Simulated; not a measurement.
**UHF/def2-SVPD (core potential) run of InCl2O (SMILES [O][In]([Cl])[Cl])**

What is the vertical doublet–quartet gap of InCl2O at UHF/def2-SVPD (core potential)? 

Program for the calculation: unnamed code.

25 further runs of the same task are left out: 1 that didn't finish, 24 set aside as unsound or not needed. Runs told in other sessions of the task aren't counted.

## 1. The system as given

The species is InCl2O (4 atoms), meant as a doublet with charge 0. As SMILES, `[O][In]([Cl])[Cl]`. The shape is that of a PBE0-D4/def2-TZVP optimisation.

Bond lengths: O1–In2 1.989 Å, In2–Cl3 2.293 Å, In2–Cl4 2.293 Å. Angles: O1–In2–Cl3 119.2°, O1–In2–Cl4 119.2°, Cl3–In2–Cl4 121.6°.

## 2. A single-point energy at UHF/def2-SVPD (core potential)

File input.yaml:

```yaml
crystal:
  periodic: [false, false, false]
  atoms:
    - {symbol: O, position_ang: [0.606300, 1.014000, 1.667600]}
    - {symbol: In, position_ang: [0.031700, 0.016000, 0.045400]}
    - {symbol: Cl, position_ang: [0.741600, -2.145000, -0.248200]}
    - {symbol: Cl, position_ang: [-1.324100, 1.054700, -1.485200]}
basis:
  gaussian:
    orbitals: def2-SVPD
magnetization:
  spin_polarized: true
  initial_magnetization: 1
accuracy: high
output: {orbitals: {seedname: orbitals}}
hamiltonian:
  xc: hf
```

Started as:

```sh
$ dft run input.yaml --threads 1 --pin off --max-ram 2610MiB --events-out events.jsonl --progress --plain --runs-dir runs
```

The log of the run:

```text
Warning: RAYON_NUM_THREADS=1 ignored (pool sized by the plan → 1); use --threads N
Functional definition: HF
  name "HF"
  exchange = exact_x
  correlation = 0
2170 factors; integrals over basis functions are off by at most 3.0e-9 eV
mean field evaluation 1: about -32171.9350 eV, gradient 4.0e1 eV
mean field evaluation 2: about -32171.9507 eV, gradient 4.0e1 eV
mean field evaluation 4: about -32182.7088 eV, gradient 1.4e1 eV
mean field evaluation 8: about -32185.5816 eV, gradient 1.1e0 eV
mean field evaluation 16: about -32185.7318 eV, gradient 1.9e-4 eV
mean field evaluation 32: about -32185.6569 eV, gradient 1.7e-1 eV
mean field evaluation 64: about -32184.1941 eV, gradient 1.8e0 eV
mean field evaluation 96: about -32185.5652 eV, gradient 2.8e-1 eV
mean field evaluation 128: about -32183.6766 eV, gradient 5.9e0 eV
mean field evaluation 160: about -32179.8730 eV, gradient 3.8e0 eV
mean field evaluation 192: about -32179.1709 eV, gradient 5.6e0 eV
mean field evaluation 224: about -32175.4055 eV, gradient 7.6e0 eV
mean field -32185.73183524 eV, -1182.8038286724 hartree, gradient 1.8e-8 eV, S^2 0.763886; 2 other end points of the search recorded, 0 dependent functions left out
reference -32185.73183524 eV, -1182.8038286724 hartree; 32, 31 occupied and 77, 78 virtual orbitals, 2170 factors
Total energy: -32185.73183524 eV, -1182.8038286724 hartree
```


## 3. The quartet

Changes to input.yaml since step 2:

```diff
@@ -8,10 +8,7 @@
 basis:
-  gaussian:
-    orbitals: def2-SVPD
-magnetization:
-  spin_polarized: true
-  initial_magnetization: 1
+  gaussian: {orbitals: def2-SVPD}
+total_charge: 0
+magnetization: {spin_polarized: true, initial_magnetization: 3}
+hamiltonian: {xc: hf}
 accuracy: high
 output: {orbitals: {seedname: orbitals}}
-hamiltonian:
-  xc: hf
```

Started as:

```sh
$ dft run input.yaml --threads 1 --pin off --max-ram 2610MiB --events-out events.jsonl --progress --plain --runs-dir runs
```

The log of the run:

```text
Warning: RAYON_NUM_THREADS=1 ignored (pool sized by the plan → 1); use --threads N
Functional definition: HF
  name "HF"
  exchange = exact_x
  correlation = 0
2170 factors; integrals over basis functions are off by at most 3.0e-9 eV
mean field evaluation 1: about -32176.2726 eV, gradient 1.9e1 eV
mean field evaluation 2: about -32176.2934 eV, gradient 1.9e1 eV
mean field evaluation 4: about -32179.8479 eV, gradient 4.7e0 eV
mean field evaluation 8: about -32180.9038 eV, gradient 7.3e-1 eV
mean field evaluation 16: about -32180.9335 eV, gradient 1.1e-2 eV
mean field evaluation 32: about -32181.6469 eV, gradient 5.4e-6 eV
mean field evaluation 64: about -32181.5834 eV, gradient 4.4e-1 eV
mean field evaluation 96: about -32181.1108 eV, gradient 5.8e0 eV
mean field evaluation 128: about -32181.6444 eV, gradient 1.0e-1 eV
mean field evaluation 160: about -32180.8128 eV, gradient 1.0e0 eV
mean field evaluation 192: about -32176.5486 eV, gradient 2.6e1 eV
mean field evaluation 224: about -32179.2508 eV, gradient 1.1e0 eV
mean field evaluation 256: about -32178.9261 eV, gradient 2.8e0 eV
mean field evaluation 288: about -32179.8249 eV, gradient 4.7e0 eV
mean field evaluation 320: about -32180.9335 eV, gradient 1.4e-6 eV
mean field evaluation 352: about -32173.6993 eV, gradient 1.1e1 eV
mean field -32181.64689933 eV, -1182.6537100467 hartree, gradient 2.8e-8 eV, S^2 3.767233; 5 other end points of the search recorded, 0 dependent functions left out
reference -32181.64689933 eV, -1182.6537100467 hartree; 33, 30 occupied and 76, 79 virtual orbitals, 2170 factors
Total energy: -32181.64689933 eV, -1182.6537100467 hartree
```


## 4. What came out

Level: UHF/def2-SVPD (core potential).

| quantity | value |
| --- | --- |
| doublet: total energy | -1182.80383 Eh |
| doublet: HOMO energy (highest over α and β) | -12.79 eV |
| doublet: LUMO energy (lowest over α and β) | 0.06 eV |
| doublet: ⟨S²⟩ | 0.764 |
| quartet: total energy | -1182.65371 Eh |
| quartet: HOMO energy (highest over α and β) | -6.69 eV |
| quartet: LUMO energy (lowest over α and β) | -1.85 eV |
| quartet: ⟨S²⟩ | 3.767 |
| vertical energy of the quartet above the doublet | 4.085 eV |

What this shows: At this shape the quartet lies 4.08 eV (94 kcal/mol) above the doublet.

Of two timed runs behind this (inputs of 4 atoms), the shorter took 30 s of wall time and the longer 53 s, on one thread of Arm Neoverse V1. The hosts were shared with other jobs. The program was a development build.
